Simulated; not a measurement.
# Cd2SeS (ordered alloy on wurtzite lattice): Wannier runs under varied settings

Aim: run 3 Wannier inputs for Cd2SeS (ordered alloy on wurtzite lattice) as typed, and read from each log whether it ends well.

Program: an electronic-structure code. Level of theory: plane waves, PAW; the settings change from run to run, as each input shows. These are calculated values, not measurements.

1 further run of the same task is left out (it didn't finish). Runs told in other sessions of the task aren't counted.

## 1. The system as given

Symmetry: P3m1, No. 156, trigonal system. Conventional cell: a = 4.251 Å, b = 4.251 Å, c = 6.929 Å, α = 90.00°, β = 90.00°, γ = 120.00°. S (site symmetry 3m) has 4 Cd at 2.55 to 2.57 Å in its first shell of neighbours. Se (site symmetry 3m) has 4 Cd at 2.63 to 2.66 Å in its first shell of neighbours. Cd (site symmetry 3m) is surrounded by 1 S at 2.55 Å and 3 Se at 2.63 Å. Cd (site symmetry 3m) is surrounded by 3 S at 2.57 Å and 1 Se at 2.66 Å.

As a file:

```cif
data_structure
_symmetry_space_group_name_H-M 'P 1'
_symmetry_Int_Tables_number 1
_cell_length_a 4.2505
_cell_length_b 4.2505
_cell_length_c 6.9294
_cell_angle_alpha 90.000
_cell_angle_beta 90.000
_cell_angle_gamma 120.000
_cell_volume 108.42
loop_
_atom_site_label
_atom_site_type_symbol
_atom_site_fract_x
_atom_site_fract_y
_atom_site_fract_z
_atom_site_occupancy
S1 S 0.66667 0.33333 0.00283 1
Se1 Se 0.33333 0.66667 0.49805 1
Cd1 Cd 0.66667 0.33333 0.63519 1
Cd2 Cd 0.33333 0.66667 0.11393 1
```

Cell and atoms come from an earlier r2SCAN relaxation.

## 2. Run 1

The input, input.yaml:

```yaml
crystal:
  lattice:
    - [4.2505442095, 0.0, 0.0]
    - [-2.1252721047, 3.6810792653, 0.0]
    - [0.0, 0.0, 6.9294255887]
  atoms:
    - { symbol: S, position: [0.6666666667, 0.3333333333, 0.0028320386] }
    - { symbol: Se, position: [0.3333333333, 0.6666666667, 0.4980485045] }
    - { symbol: Cd, position: [0.6666666667, 0.3333333333, 0.6351919987] }
    - { symbol: Cd, position: [0.3333333333, 0.6666666667, 0.1139274584] }
kpoints:
  mp_grid: { grid: [6, 6, 4] }
  band_path:
    path:
      - [[0.0, 0.0, 0.0], [0.5, -1.298953589771e-17, -3.374777490348e-18], [0.3333333333333, 0.3333333333333, -2.249851660232e-18], [0.0, 0.0, 0.0], [-4.019898359762e-35, 1.43822389115e-35, 0.5], [0.5, -1.267226474752e-17, 0.5], [0.3333333333333, 0.3333333333333, 0.5], [-4.019898359762e-35, 1.43822389115e-35, 0.5]]
      - [[0.5, -1.267226474752e-17, 0.5], [0.5, -1.298953589771e-17, -3.374777490348e-18]]
      - [[0.3333333333333, 0.3333333333333, 0.5], [0.3333333333333, 0.3333333333333, -2.249851660232e-18]]
    npoints: 10
hamiltonian:
  xc: pbe
scf:
  occupations: { method: fixed }
  n_extra_bands: 6
output:
  forces: false
  stress: false
  eigenvalues: true
  wannier:
    kmesh: [1, 1, 1]
    projections:
      - { species: Cd, l: d, shell: 4 }
      - { species: S, l: p, shell: 3 }
      - { species: Se, l: p, shell: 4 }
    minimise: true
    write_hr: true
    conv_tol: 1.0e-08
    max_iter: 1000
```

Started as:

```sh
dft run input.yaml --threads 4 --pin off --max-ram 3686MiB --backend cpu --events-out ev --progress --plain --runs-dir out
```

The program printed:

```text
Warning: RAYON_NUM_THREADS=4 ignored (pool sized by the plan → 4); use --threads N
scf.n_extra_bands = 6 over 31 filled bands (N_el = 62.0): the run solves 37 bands
Engine: dft, aarch64-unknown-linux-gnu
Pseudopotentials: kind: paw
Pseudopotential: S, paw, valence charge 6, recommended cutoff 420 eV (normal), S.paw
Pseudopotential: Se, paw, valence charge 16, recommended cutoff 420 eV (normal), Se.paw
Pseudopotential: Cd, paw, valence charge 20, recommended cutoff 420 eV (normal), Cd.paw
Functional definition: PBE
  parameter kappa = 0.804
  parameter beta = 0.06672455060314922
  exchange = pbe_x(kappa = kappa, mu = beta*pi^2/3)
  correlation = pbe_c(beta = beta)
Crystal: 4 atoms, lattice volume = 108.422 Å³
Basis set: ecut = 420 eV, 2093 PW (Γ)
Bands: 37, of which v1, the nominal top of the filled ones, is band 31 counted from 1 (30 counted from 0)
Symmetry: 6 space group operations
Space group: P3m1 (ITA 156), of the structure as read, at distance tolerance 4.8e-5 Å
k-points: 24 of 144 (time reversal used)
Non-local potential: S, projectors of the file, l = 0: 2, l = 1: 2, l = 2: 2
Non-local potential: Se, projectors of the file, l = 0: 2, l = 1: 2, l = 2: 3, l = 3: 1
Non-local potential: Cd, projectors of the file, l = 0: 3, l = 1: 2, l = 2: 2, l = 3: 1
PAW form: soft (Blöchl's): semilocal exchange-correlation on the pseudo side does not see the compensation charge
PAW one-centre angular grid: S, 110 points (default); XC on 64 Gauss nodes
PAW one-centre angular grid: Se, 590 points (default); XC on 64 Gauss nodes
PAW one-centre angular grid: Cd, 590 points (default); XC on 64 Gauss nodes
Initial density: superposition of atomic densities (neutral atoms: chi_scale 0, normalization atom), corrected by the library's trained network
Initial wavefunctions: pseudopotential atomic-orbital guess
Functional: x = pbe(κ = 0.804, μ = 0.2195149727645171), c = pbe(β = 0.06672455060314922)
SCF iter   1: F=—  HF=-22882.576494 eV  |F-HF|=—  |Δ(HF+E_count)|=         —  Δρ=7.46e-4  dr2=1.33e-3  ethr=1.77e-3  ⟨swp⟩=4.9  Hψ=2842  notcnv=0  defer=95
preconditioner: auto → Resta (q_TF=auto, 2.486 Å⁻¹)  ε∞=4.5  [insulator: Δε(μ)=0.729 eV  Ē_g=11.456 eV  n_scr=22 (ndim 8)  ℏωp=21.4 eV  f_vac=0.174  ε∞_Penn≈4.5]
SCF iter   2: F=—  HF=-22882.577781 eV  |F-HF|=—  |Δ(HF+E_count)|=   1.29e-3  Δρ=4.08e-4  dr2=3.35e-4  ethr=2.14e-6  ⟨swp⟩=2.0  Hψ=1560  notcnv=0  defer=96
SCF iter   3: F=—  HF=-22882.577832 eV  |F-HF|=—  |Δ(HF+E_count)|=   5.10e-5  Δρ=1.61e-4  dr2=2.79e-5  ethr=5.41e-7  ⟨swp⟩=2.0  Hψ=1327  notcnv=0  defer=96
SCF iter   4: F=—  HF=-22882.577817 eV  |F-HF|=—  |Δ(HF+E_count)|=   1.48e-5  Δρ=7.39e-5  dr2=6.48e-6  ethr=4.50e-8  ⟨swp⟩=2.2  Hψ=1327  notcnv=0  defer=50
SCF iter   5: F=—  HF=-22882.577826 eV  |F-HF|=—  |Δ(HF+E_count)|=   8.69e-6  Δρ=2.20e-5  dr2=9.19e-7  ethr=1.04e-8  ⟨swp⟩=2.0  Hψ=1268  notcnv=0  defer=69
SCF iter   6: F=-22882.577827 eV  HF=-22882.577826 eV  |F-HF|=1.19e-7  |Δ(HF+E_count)|=   8.26e-7  Δρ=8.18e-6  dr2=9.39e-8  ethr=1.61e-10  ⟨swp⟩=6.3  Hψ=3702  notcnv=0
SCF 1 converged in 6 iterations: F = -22882.577827 eV  dr2 = 9.39e-8
NSCF: frozen V_eff on 93 k-points
NSCF: frozen V_eff on 1 k-points
SCF converged after 6 iterations
Free energy (F): -22882.577827 eV
Harris-Foulkes:  -22882.577826 eV  (|F-HF|=1.19e-7)
Internal energy: -22882.577827 eV  (E = F + TS)
E sigma→0 (E₀):  -22882.577827 eV
Fermi energy:    6.981797 eV
--- Per-component energies (eV) ---
  E_band       = -1414.011254
  E_kinetic    = 1234.858823
  E_local      = -10682.345643  (includes V_loc(G=0)·N_el)
  E_nonlocal   = -500.124613
  E_hartree    = 5014.403068
  E_xc         = -554.564964
  E_vxc        = -628.528158  (∫ρ·V_xc dr)
  E_paw        = -10678.537295  (= ΣΔE_a)
  E_vpaw       = -866.681313  (= ΣTr[D̂ρ^β])
  E_aug_tail   = -0.000553  (compensation charges beyond the density's cutoff)
  E_ewald      = -6716.266651
  E_smearing   = -0.000000  (= −TS)
  E_closure    = 0.000000  (closes the sum)
  Σ components = -22882.577827   (vs F -22882.577827, Δ=0.00e0)
--- Band table (eV; the first three rows and the last of 24) ---
  k-point 0: bands = ["-94.6077", "-94.5044", "-55.6881", "-55.6740", "-55.6740", "-55.5792", "-55.5792", "-55.5662", "-39.5316", "-39.5271", "-39.5271", "-39.5182", "-39.5182", "-5.4665", "-5.0793", "-0.8908", "-0.8908", "-0.8651", "-0.7483", "-0.7483", "-0.5353", "-0.5353", "-0.4177", "-0.4177", "-0.1551", "2.6319", "6.0430", "6.0430", "6.7987", "6.9818", "6.9818", "7.7260", "9.3772", "13.0301", "13.0301", "13.3387", "14.1438"]
  k-point 1: bands = ["-94.6077", "-94.5044", "-55.6881", "-55.6740", "-55.6740", "-55.5792", "-55.5792", "-55.5662", "-39.5316", "-39.5271", "-39.5271", "-39.5182", "-39.5182", "-5.4100", "-5.1337", "-0.8882", "-0.8882", "-0.8234", "-0.7567", "-0.7567", "-0.5264", "-0.5264", "-0.4216", "-0.4216", "-0.3587", "3.1627", "5.7379", "6.1122", "6.1122", "6.8984", "6.8984", "8.6653", "9.4703", "12.8479", "13.1049", "13.1049", "13.8611"]
  k-point 2: bands = ["-94.6077", "-94.5044", "-55.6881", "-55.6740", "-55.6740", "-55.5793", "-55.5793", "-55.5662", "-39.5316", "-39.5271", "-39.5271", "-39.5182", "-39.5182", "-5.2931", "-5.2484", "-0.8851", "-0.8851", "-0.7655", "-0.7655", "-0.7011", "-0.6174", "-0.5167", "-0.5167", "-0.4263", "-0.4263", "4.2627", "4.4424", "6.1999", "6.1999", "6.7967", "6.7967", "9.2696", "9.5978", "12.5869", "13.1069", "13.3105", "13.3105"]
  k-point 23: bands = ["-94.6077", "-94.5044", "-55.6881", "-55.6743", "-55.6742", "-55.5795", "-55.5794", "-55.5662", "-39.5316", "-39.5272", "-39.5271", "-39.5182", "-39.5182", "-4.9968", "-4.9827", "-0.7352", "-0.7344", "-0.6947", "-0.6459", "-0.5429", "-0.5266", "-0.4746", "-0.4542", "-0.0218", "-0.0210", "2.8377", "3.0144", "4.3588", "4.7188", "5.6638", "5.9299", "10.8779", "10.9040", "12.5883", "12.7251", "13.0465", "13.6444"]
Wannier search: line search 1 of at most 1000: gauge-dependent spread (as the search counts it) 0.2680194 Å², largest recent change 3.2e-2 Å² and fall left 8.3e-6 Å² against conv_tol 1.0e-8 Å², 0 stops escaped
WARN: <dir> 16 periodic images of 12 elements of H(R) lie 4.88e-4 to 1.95e-3 Å beyond their element's nearest image, near the 9.77e-4 Å window within which an element is shared among its images; whether they share it moves the interpolated H(k) by 1.5e0 eV (Frobenius norm, root mean square over the Brillouin zone); at the model's own mesh points H(k) does not change
```

Wall time 5.5 s (4 threads of Arm Neoverse V2, shared host); peak memory 0.48 GiB.

wannier.win names the bands that the functions span: combinations of 14-31 (counted from 1; 31 are filled). Combinations are drawn from entangled bands, so such a model needn't follow any one band.

The head of wannier.spreads.toml:

```toml
omega_i_ang2 = 10.24599685712743
omega_d_ang2 = 0.001709584851927146
omega_od_ang2 = 0.265625779635216
omega_total_ang2 = 10.513332221614574
least_projectability = 0.9111021810654318
b_vectors_match_mmn = true
n_iter = 36
converged = true
rejected_fitted_steps = 1
```

The functions (centres in Å, on-site energies from the top of the filled bands):

```
 n       x      y       z  spread (Å²)  on-site (eV)  nearest atoms  distance (Å)
 1   2.125  1.226   4.378        0.528        -7.046            Cd3          0.02
 2   2.125  1.224   4.407        0.473        -7.308            Cd3          0.01
 3   2.125  1.231   4.407        0.473        -7.306            Cd3          0.01
 4   2.117  1.233   4.403        0.422        -7.312            Cd3          0.01
 5   2.133  1.222   4.403        0.421        -7.312            Cd3          0.01
 6   0.000  2.454   0.768        0.522        -7.140            Cd4          0.02
 7   0.000  2.457   0.795        0.471        -7.419            Cd4          0.01
 8   0.000  2.451   0.795        0.471        -7.417            Cd4          0.01
 9   0.005  2.444   0.791        0.418        -7.354            Cd4          0.01
10  -0.004  2.464   0.791        0.417        -7.353            Cd4          0.01
11   2.125  1.227  -0.106        1.201        -2.704             S1          0.13
12   2.072  1.280   0.035        0.794        -1.368             S1          0.08
13   2.145  1.154   0.035        0.794        -1.368             S1          0.08
14   0.000  2.454   3.300        1.370        -2.635            Se2          0.15
15  -0.067  2.394   3.483        0.869        -0.700            Se2          0.10
16   0.018  2.543   3.483        0.869        -0.700            Se2          0.10
```

Along the path each interpolated band stays within 0.26, 0.20, 0.16, 0.06, 0.06, 0.05, 0.04, 0.06, 0.08, 0.21, 1.06, 0.41 and so on, 1.74 at most for the rest, eV of the nearest computed level, from the lowest band up.

Misses of an eV or more mean that the model does not follow those bands.

Diagnosis: The run ends without an error, but its result can't be used. The Wannier mesh is a single point. To mend it, use at least a few divisions an axis.

[end of part 1 of 2]
